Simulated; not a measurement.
**CdSb2C (II-IV-V2 ordering on wurtzite lattice): maximally localised Wannier functions**

Aim: build maximally localised Wannier functions for CdSb2C (II-IV-V2 ordering on wurtzite lattice) from several sets of trial orbitals, and check spreads and centres, and how well the models interpolate the bands. The runs, in order: PBE, anion s p, 6×6×2; PBE, anion s p, 12×12×4; PBE, anion p, 6×6×2; PBE, all s p, disentangled, 6×6×2; PBE, metal d and anion p, 6×6×2; PBE, metal d, 6×6×2; r2SCAN, anion s p, 6×6×2; r2SCAN, metal d, 6×6×2 (level, trial orbitals, Wannier mesh).

Program: an electronic-structure code. Level of theory: plane waves, PAW. These are calculated values, not measurements.

1 further run of the same task is left out (it didn't finish). Runs told in other sessions of the task aren't counted.

## (1) The system as given

It takes space group P3m1 (No. 156, trigonal). The conventional cell has a = 3.884 Å, b = 3.884 Å, c = 7.383 Å, α = 90.00°, β = 90.00°, γ = 120.00°. Cd (site symmetry 3m) is surrounded by 4 Sb at 2.79 to 2.82 Å. C (site symmetry 3m) is surrounded by 4 Sb at 2.18 to 2.35 Å. Around Sb (site symmetry 3m) lie 3 C at 2.35 Å. Around Sb (site symmetry 3m) lie 1 C at 2.18 Å.

Coordinates:

```cif
data_structure
_symmetry_space_group_name_H-M 'P3m1'
_symmetry_Int_Tables_number 156
_cell_length_a 3.8836
_cell_length_b 3.8836
_cell_length_c 7.3835
_cell_angle_alpha 90.000
_cell_angle_beta 90.000
_cell_angle_gamma 120.000
_cell_volume 96.44
loop_
_atom_site_label
_atom_site_type_symbol
_atom_site_symmetry_multiplicity
_atom_site_Wyckoff_symbol
_atom_site_fract_x
_atom_site_fract_y
_atom_site_fract_z
_atom_site_occupancy
Cd1 Cd 1 b 0.33333 0.66667 0.03228 1
C1 C 1 c 0.66667 0.33333 0.50582 1
Sb1 Sb 1 b 0.33333 0.66667 0.41020 1
Sb2 Sb 1 c 0.66667 0.33333 0.80169 1
```

Cell and atoms come from an earlier r2SCAN relaxation. No run includes spin-orbit coupling, which matters for Sb.

## (2) PBE, anion s p, 6×6×2

input.yaml

```yaml
crystal:
  lattice:
    - [3.883611167, 0.0, 0.0]
    - [-1.9418055835, 3.363305929, 0.0]
    - [0.0, 0.0, 7.3834847372]
  atoms:
    - { symbol: Cd, position: [0.3333333333, 0.6666666667, 0.0322846902] }
    - { symbol: C, position: [0.6666666667, 0.3333333333, 0.5058247428] }
    - { symbol: Sb, position: [0.3333333333, 0.6666666667, 0.4101986063] }
    - { symbol: Sb, position: [0.6666666667, 0.3333333333, 0.8016919608] }
kpoints:
  mp_grid: { grid: [6, 6, 4] }
  band_path:
    path:
      - [[0.0, 0.0, 0.0], [0.5, 4.947858970582e-18, -3.578513093734e-19], [0.3333333333333, 0.3333333333333, -1.302660979899e-18], [0.0, 0.0, 0.0], [-1.253842679219e-35, -1.15271858232e-35, 0.5], [0.5, 4.75077092817e-18, 0.5], [0.3333333333333, 0.3333333333333, 0.5], [-1.253842679219e-35, -1.15271858232e-35, 0.5]]
      - [[0.5, 4.75077092817e-18, 0.5], [0.5, 4.947858970582e-18, -3.578513093734e-19]]
      - [[0.3333333333333, 0.3333333333333, 0.5], [0.3333333333333, 0.3333333333333, -1.302660979899e-18]]
    npoints: 10
hamiltonian:
  xc: pbe
scf:
  occupations: { method: fermi_dirac, width: 0.02 }
  n_extra_bands: 6
output:
  forces: false
  stress: false
  eigenvalues: true
  wannier:
    kmesh: [6, 6, 2]
    projections:
      - { species: C, l: s, shell: 2 }
      - { species: C, l: p, shell: 2 }
      - { species: Sb, l: s, shell: 5 }
      - { species: Sb, l: p, shell: 5 }
    minimise: true
    write_hr: true
    conv_tol: 1.0e-08
    max_iter: 3000
  write_density: true
  write_potential: true
  elf: true
  volumetric_format: npy
```

On the command line:

```
dft run input.yaml --threads 4 --pin off --max-ram 3686MiB --backend cpu --events-out ev --progress --plain --runs-dir out
```

Log, cut to the lines that bear on the results:

```text
Warning: RAYON_NUM_THREADS=4 ignored (pool sized by the plan → 4); use --threads N
scf.n_extra_bands = 6 over 27 filled bands (N_el = 54.0): the run solves 33 bands
[...]
Pseudopotentials: kind: paw
Pseudopotential: Cd, paw, valence charge 20, recommended cutoff 420 eV (normal), Cd.paw
Pseudopotential: C, paw, valence charge 4, recommended cutoff 420 eV (normal), C.paw
Pseudopotential: Sb, paw, valence charge 15, recommended cutoff 420 eV (normal), Sb.paw
Functional definition: PBE
[...]
Crystal: 4 atoms, lattice volume = 96.441 Å³
Basis set: ecut = 420 eV, 1897 PW (Γ)
Bands: 33, of which v1, the nominal top of the filled ones, is band 27 counted from 1 (26 counted from 0)
Symmetry: 6 space group operations
[...]
NSCF: frozen V_eff on 17 k-points
the Wannier pass solved 17 of the 72 points of its mesh, and has the states at the others by symmetry: states obtained by the crystal's operations at points that were solved too leave a residual of 3.26e-13 eV (read by the count's bands and the next), within 8.33e-6 eV
SCF converged after 8 iterations
Free energy (F): -21470.821640 eV
[...]
E sigma→0 (E₀):  -21470.820602 eV
Entropy (-TS):   -0.002075 eV (-0.519 meV/atom)
Fermi energy:    10.198234 eV
[...]
--- Band table (eV; the first three rows and the last of 24) ---
[...]
Wannier search: line search 1 of at most 3000: gauge-dependent spread (as the search counts it) 7.8688636 Å², largest recent change 2.8e0 Å² and fall left 3.4e-2 Å² against conv_tol 1.0e-8 Å², 0 stops escaped
```

Wall time 9.4 s (4 threads of Arm Neoverse V1, shared host); peak memory 0.47 GiB.

wannier.win names the bands that the functions span: 15, combinations of 16-33 (counted from 1; 27 are filled by count, though the bands overlap). Combinations are drawn from entangled bands, so such a model needn't follow any one band.

The head of wannier.spreads.toml:

```toml
omega_i_ang2 = 27.99930061450013
omega_d_ang2 = 0.11254247608565666
omega_od_ang2 = 4.4211640294500345
omega_total_ang2 = 32.53300712003582
least_projectability = 0.5018934676893569
b_vectors_match_mmn = true
n_iter = 40
converged = true
rejected_fitted_steps = 0
```

The functions (centres in Å, on-site energies from the highest level of the last filled band):

```
 n       x      y      z  spread (Å²)  on-site (eV)  nearest atoms  distance (Å)
 1   1.580  1.330  3.626        2.102        -5.202             C2          0.43
 2   1.942  1.121  4.327        1.946        -6.680             C2          0.59
 3   2.304  1.330  3.626        2.102        -5.202             C2          0.43
 4   1.942  0.703  3.626        2.102        -5.202             C2          0.43
 5   0.000  2.242  3.561        3.002        -5.005            Sb3          0.53
 6   2.565  1.481  6.089        2.588        -5.080            Sb4          0.74
 7   0.617  2.598  2.523        3.192        -3.223            Sb3          0.87
 8  -0.617  2.598  2.523        3.192        -3.223            Sb3          0.87
 9   0.000  1.530  2.523        3.192        -3.223            Sb3          0.87
10   1.942  1.121  7.123        3.939        -2.942            Sb4          1.20
11   1.319  1.481  6.089        2.588        -5.080            Sb4          0.74
12   1.942  0.402  6.089        2.588        -5.080            Sb4          0.74
```

The largest hoppings ⟨m, 0|H|n, R⟩, one of each Hermitian pair (signs follow the phases of the functions):

```
m  n      R  distance (Å)  t (eV)
7  9  0 0 0          1.23  -2.407
7  8  0 0 0          1.23  -2.407
8  9  0 0 0          1.23  -2.407
1  5  0 0 0          1.83  -2.290
3  5  1 0 0          1.83  -2.290
5  4  0 1 0          1.83   2.290
2  3  0 0 0          0.82  -2.133
1  2  0 0 0          0.82  -2.133
```

Interpolated bands at the corners of the path, eV from the highest level of the last filled band (the lowest 4 left out):

```
point     e5     e6     e7     e8     e9    e10   e11   e12
    Γ  -4.32  -4.13  -3.06  -0.61   0.21   0.21  0.95  0.95
    M  -6.01  -5.58  -4.61  -1.89  -1.33   0.19  1.84  2.14
    K  -5.55  -5.45  -4.78  -3.89   0.82   1.06  1.33  1.55
    Γ  -4.32  -4.13  -3.06  -0.61   0.21   0.21  0.95  0.95
    A  -4.29  -4.29  -3.18  -0.08  -0.08   0.48  1.30  1.30
    L  -5.52  -5.39  -3.88  -2.13  -1.65  -0.49  2.97  3.11
    H  -6.25  -4.93  -4.35  -3.32  -0.82   0.90  1.31  3.16
    A  -4.29  -4.29  -3.18  -0.08  -0.08   0.48  1.30  1.30
    L  -5.52  -5.39  -3.88  -2.13  -1.65  -0.49  2.97  3.11
    M  -6.01  -5.58  -4.61  -1.89  -1.33   0.19  1.84  2.14
    H  -6.25  -4.93  -4.35  -3.32  -0.82   0.90  1.31  3.16
    K  -5.55  -5.45  -4.78  -3.89   0.82   1.06  1.33  1.55
```

Along the path each interpolated band stays within 0.01, 0.42, 0.20, 0.13, 0.22, 0.13, 0.26, 0.24, 0.25, 0.62, 0.58, 0.20 eV of the nearest computed level, from the lowest band up.

Density in a lattice plane of the grid's cell (edges 3.88 and 7.38 Å, at 0.333 of the third edge), which holds C and Sb.

Ten even steps from ' ' (0.02 e/Å³) to '@' (19.81 e/Å³):
```
                        
                        
              --++--    
            ..++@@++..  
              ::==::    
                        
                        
                        
                        
                        
                        
                        
                        
                        
                        
                        
                        
                        
                        
                        
```
Columns run along the first of these edges and rows up along the second, over one cell in 12 and 20 even steps from the bottom left corner. Atoms in the plane (fractional): C at (0.67, 0.51), Sb at (0.67, 0.80).

ELF in the same plane.

Ten even steps from '0' (0.00) to '9' (0.84):
```
322235555555
532355433345
643465300035
642454200024
532354300034
311134332334
100023566653
211124799974
333336875786
544457951597
444457987897
444445789975
344433345433
355532111111
345431000001
233321000001
222221000001
222221100011
222221111112
222222344432
```
Columns run along the first of these edges and rows up along the second, over one cell in 12 and 20 even steps from the bottom left corner. Atoms in the plane (fractional): C at (0.67, 0.51), Sb at (0.67, 0.80).

Both are smooth fields of the valence electrons: close to the nuclei they are not physical.

Maxima of ELF outside the ion cores: 0.85 in the shell around C, 0.7 Å from C; 0.62 beside Sb, off the lines to its neighbours, 1.4 Å from Sb.

## (3) PBE, anion s p, 12×12×4

Changes to input.yaml since step 2:

```diff
@@ -28,3 +28,3 @@
   wannier:
-    kmesh: [6, 6, 2]
+    kmesh: [12, 12, 4]
     projections:
@@ -38,5 +38 @@
     max_iter: 3000
-  write_density: true
-  write_potential: true
-  elf: true
-  volumetric_format: npy
```

On the command line:

```
dft run input.yaml --threads 4 --pin off --max-ram 3686MiB --backend cpu --events-out ev --progress --plain --runs-dir out
```

Log:

```text
Warning: RAYON_NUM_THREADS=4 ignored (pool sized by the plan → 4); use --threads N
scf.n_extra_bands = 6 over 27 filled bands (N_el = 54.0): the run solves 33 bands
Engine: dft, aarch64-unknown-linux-gnu
Pseudopotentials: kind: paw
Pseudopotential: Cd, paw, valence charge 20, recommended cutoff 420 eV (normal), Cd.paw
Pseudopotential: C, paw, valence charge 4, recommended cutoff 420 eV (normal), C.paw
Pseudopotential: Sb, paw, valence charge 15, recommended cutoff 420 eV (normal), Sb.paw
Functional definition: PBE
  parameter kappa = 0.804
  parameter beta = 0.06672455060314922
  exchange = pbe_x(kappa = kappa, mu = beta*pi^2/3)
  correlation = pbe_c(beta = beta)
Crystal: 4 atoms, lattice volume = 96.441 Å³
Basis set: ecut = 420 eV, 1897 PW (Γ)
Bands: 33, of which v1, the nominal top of the filled ones, is band 27 counted from 1 (26 counted from 0)
Symmetry: 6 space group operations
Space group: P3m1 (ITA 156), of the structure as read, at distance tolerance 4.6e-5 Å
k-points: 24 of 144 (time reversal used)
Non-local potential: Cd, projectors of the file, l = 0: 3, l = 1: 2, l = 2: 2, l = 3: 1
Non-local potential: C, projectors of the file, l = 0: 2, l = 1: 2, l = 2: 1
Non-local potential: Sb, projectors of the file, l = 0: 2, l = 1: 2, l = 2: 2, l = 3: 2
PAW form: soft (Blöchl's): semilocal exchange-correlation on the pseudo side does not see the compensation charge
PAW one-centre angular grid: Cd, 590 points (default); XC on 64 Gauss nodes
PAW one-centre angular grid: C, 110 points (default); XC on 64 Gauss nodes
PAW one-centre angular grid: Sb, 590 points (default); XC on 64 Gauss nodes
Initial density: superposition of atomic densities (neutral atoms: chi_scale 0, normalization atom), corrected by the library's trained network
Initial wavefunctions: pseudopotential atomic-orbital guess
Functional: x = pbe(κ = 0.804, μ = 0.2195149727645171), c = pbe(β = 0.06672455060314922)
SCF iter   1: F=—  HF=-21470.827212 eV  |F-HF|=—  |Δ(HF+E_count)|=         —  Δρ=3.69e-3  dr2=3.35e-2  ethr=1.77e-3  ⟨swp⟩=7.1  Hψ=3474  notcnv=0
preconditioner: auto → LDOS  [insulator: Δε(μ)=0.067 eV  Ē_g=9.849 eV  σ=0.020 eV  W_gap=0.67  n_scr=22 (ndim 8)  ℏωp=19.3 eV  f_vac=0.018  D(μ)=1.38/eV (n_scr^D=2)  ε∞_Penn≈4.8  β→1.0]
SCF iter   2: F=—  HF=-21470.824754 eV  |F-HF|=—  |Δ(HF+E_count)|=   2.46e-3  Δρ=2.86e-3  dr2=1.21e-2  ethr=6.20e-5  ⟨swp⟩=3.0  Hψ=1501  notcnv=0  defer=30
SCF iter   3: F=—  HF=-21470.821926 eV  |F-HF|=—  |Δ(HF+E_count)|=   2.83e-3  Δρ=9.01e-4  dr2=1.67e-3  ethr=2.25e-5  ⟨swp⟩=2.7  Hψ=1204  notcnv=0  defer=30
SCF iter   4: F=—  HF=-21470.821657 eV  |F-HF|=—  |Δ(HF+E_count)|=   2.69e-4  Δρ=2.33e-4  dr2=8.25e-5  ethr=3.09e-6  ⟨swp⟩=2.0  Hψ=904  notcnv=0  defer=30
SCF iter   5: F=—  HF=-21470.821640 eV  |F-HF|=—  |Δ(HF+E_count)|=   1.66e-5  Δρ=9.32e-5  dr2=1.51e-5  ethr=1.53e-7  ⟨swp⟩=2.0  Hψ=1313  notcnv=0  defer=30
SCF iter   6: F=—  HF=-21470.821639 eV  |F-HF|=—  |Δ(HF+E_count)|=   8.62e-7  Δρ=2.82e-5  dr2=9.02e-7  ethr=2.80e-8  ⟨swp⟩=2.0  Hψ=1265  notcnv=0  defer=30
SCF iter   7: F=—  HF=-21470.821640 eV  |F-HF|=—  |Δ(HF+E_count)|=   2.02e-7  Δρ=1.09e-5  dr2=1.12e-7  ethr=1.67e-9  ⟨swp⟩=2.0  Hψ=1047  notcnv=0  defer=30
SCF iter   8: F=-21470.821640 eV  HF=-21470.821640 eV  |F-HF|=4.91e-10  |Δ(HF+E_count)|=   1.57e-8  Δρ=2.46e-6  dr2=6.09e-9  ethr=1.85e-10  ⟨swp⟩=7.5  Hψ=2298  notcnv=0
SCF 1 converged in 8 iterations: F = -21470.821640 eV  dr2 = 6.09e-9
NSCF: frozen V_eff on 93 k-points
NSCF: frozen V_eff on 71 k-points
the Wannier pass solved 71 of the 576 points of its mesh, and has the states at the others by symmetry: states obtained by the crystal's operations at points that were solved too leave a residual of 2.56e-13 eV (read by the count's bands and the next), within 5.56e-6 eV
NSCF: frozen V_eff on 71 k-points
the Wannier pass solved 71 of the 576 points of its mesh, and has the states at the others by symmetry: states obtained by the crystal's operations at points that were solved too leave a residual of 3.79e-13 eV (read by the count's bands and the next), within 5.56e-6 eV
SCF converged after 8 iterations
Free energy (F): -21470.821640 eV
Harris-Foulkes:  -21470.821640 eV  (|F-HF|=4.91e-10)
Internal energy: -21470.819564 eV  (E = F + TS)
E sigma→0 (E₀):  -21470.820602 eV
Entropy (-TS):   -0.002075 eV (-0.519 meV/atom)
Fermi energy:    10.198234 eV
--- Per-component energies (eV) ---
  E_band       = -816.090664
  E_kinetic    = 1001.078220
  E_local      = -7172.237484  (includes V_loc(G=0)·N_el)
  E_nonlocal   = 785.677990
  E_hartree    = 3288.118652
  E_xc         = -500.162456
  E_vxc        = -471.731885  (∫ρ·V_xc dr)
  E_paw        = -13332.482578  (= ΣΔE_a)
  E_vpaw       = -1535.112476  (= ΣTr[D̂ρ^β])
  E_aug_tail   = 0.000014  (compensation charges beyond the density's cutoff)
  E_ewald      = -5540.811921
  E_smearing   = -0.002075  (= −TS)
  E_closure    = -0.000000  (closes the sum)
  Σ components = -21470.821640   (vs F -21470.821640, Δ=0.00e0)
--- Band table (eV; the first three rows and the last of 24) ---
  k-point 0: bands = ["-93.0568", "-54.1155", "-54.1155", "-54.1007", "-19.6108", "-19.6108", "-19.5764", "-19.5683", "-19.5683", "-19.0529", "-19.0239", "-19.0239", "-19.0037", "-19.0037", "-3.7044", "-0.4167", "0.8711", "0.9296", "0.9296", "1.0662", "1.0662", "2.3624", "7.3894", "7.3894", "7.5606", "8.5391", "10.8584", "11.9182", "11.9182", "12.6593", "12.6593", "14.1275", "16.4713"]
  k-point 1: bands = ["-93.0568", "-54.1155", "-54.1155", "-54.1007", "-19.6108", "-19.6108", "-19.5764", "-19.5683", "-19.5683", "-19.0529", "-19.0239", "-19.0239", "-19.0037", "-19.0037", "-3.6783", "-0.6002", "0.8147", "0.9293", "0.9293", "1.0659", "1.0659", "2.9476", "6.6180", "7.4019", "7.4019", "8.5332", "11.6255", "11.7482", "11.7482", "12.8551", "12.8551", "14.4052", "16.3620"]
  k-point 2: bands = ["-93.0568", "-54.1155", "-54.1155", "-54.1007", "-19.6108", "-19.6108", "-19.5764", "-19.5683", "-19.5683", "-19.0529", "-19.0239", "-19.0239", "-19.0037", "-19.0037", "-3.6510", "-0.7630", "0.7847", "0.9290", "0.9290", "1.0657", "1.0657", "3.7239", "5.6056", "7.4143", "7.4143", "8.5276", "11.6218", "11.6218", "12.1776", "13.0102", "13.0102", "15.1077", "15.8517"]
  k-point 23: bands = ["-93.0568", "-54.1163", "-54.1163", "-54.1006", "-19.6066", "-19.5980", "-19.5731", "-19.5730", "-19.5644", "-19.0436", "-19.0267", "-19.0263", "-18.9966", "-18.9961", "-1.6648", "0.0276", "0.3651", "0.8694", "1.0684", "1.0792", "1.1698", "2.5421", "4.6297", "5.3593", "6.7887", "7.3150", "8.3856", "10.8817", "11.5440", "12.4862", "13.0642", "13.4676", "14.8642"]
Wannier search: line search 1 of at most 3000: gauge-dependent spread (as the search counts it) 10.1161187 Å², largest recent change 5.6e0 Å² and fall left 3.1e-2 Å² against conv_tol 1.0e-8 Å², 0 stops escaped
```

Wall time 23 s (4 threads of Arm Neoverse V1, shared host); peak memory 1.1 GiB.

wannier.win names the bands that the functions span: 15-16, 22, combinations of 17-34 (counted from 1; 27 are filled by count, though the bands overlap). Combinations are drawn from entangled bands, so such a model needn't follow any one band.

The head of wannier.spreads.toml:

```toml
omega_i_ang2 = 46.31010822785254
omega_d_ang2 = 0.5599262931029613
omega_od_ang2 = 6.505925278785058
omega_total_ang2 = 53.375959799740556
least_projectability = 0.33650629909887897
b_vectors_match_mmn = true
n_iter = 36
converged = true
rejected_fitted_steps = 0
```

The functions (centres in Å, on-site energies from the highest level of the last filled band):

```
 n       x      y      z  spread (Å²)  on-site (eV)  nearest atoms  distance (Å)
 1   1.942  1.121  4.695        3.943        -8.125             C2          0.96
 2   1.582  1.329  3.655        3.555        -4.087             C2          0.42
 3   2.302  1.329  3.655        3.555        -4.087             C2          0.42
 4   1.942  0.706  3.655        3.555        -4.087             C2          0.42
 5   0.000  2.242  3.815        6.845        -8.631            Sb3          0.79
 6   1.346  1.465  6.028        3.764        -5.091            Sb4          0.70
 7   0.471  2.514  2.614        5.064        -2.628            Sb3          0.68
 8  -0.471  2.514  2.614        5.064        -2.628            Sb3          0.68
 9   0.000  1.698  2.614        5.064        -2.628            Sb3          0.68
10   1.942  1.121  7.043        5.436        -3.024            Sb4          1.12
11   2.538  1.465  6.028        3.764        -5.091            Sb4          0.70
12   1.942  0.433  6.028        3.764        -5.091            Sb4          0.70
```

Along the path each interpolated band stays within 0.00, 0.00, 0.01, 0.13, 0.29, 0.13, 0.23, 0.22, 0.39, 0.62, 0.59, 0.83 eV of the nearest computed level, from the lowest band up.

[end of part 1 of 4]
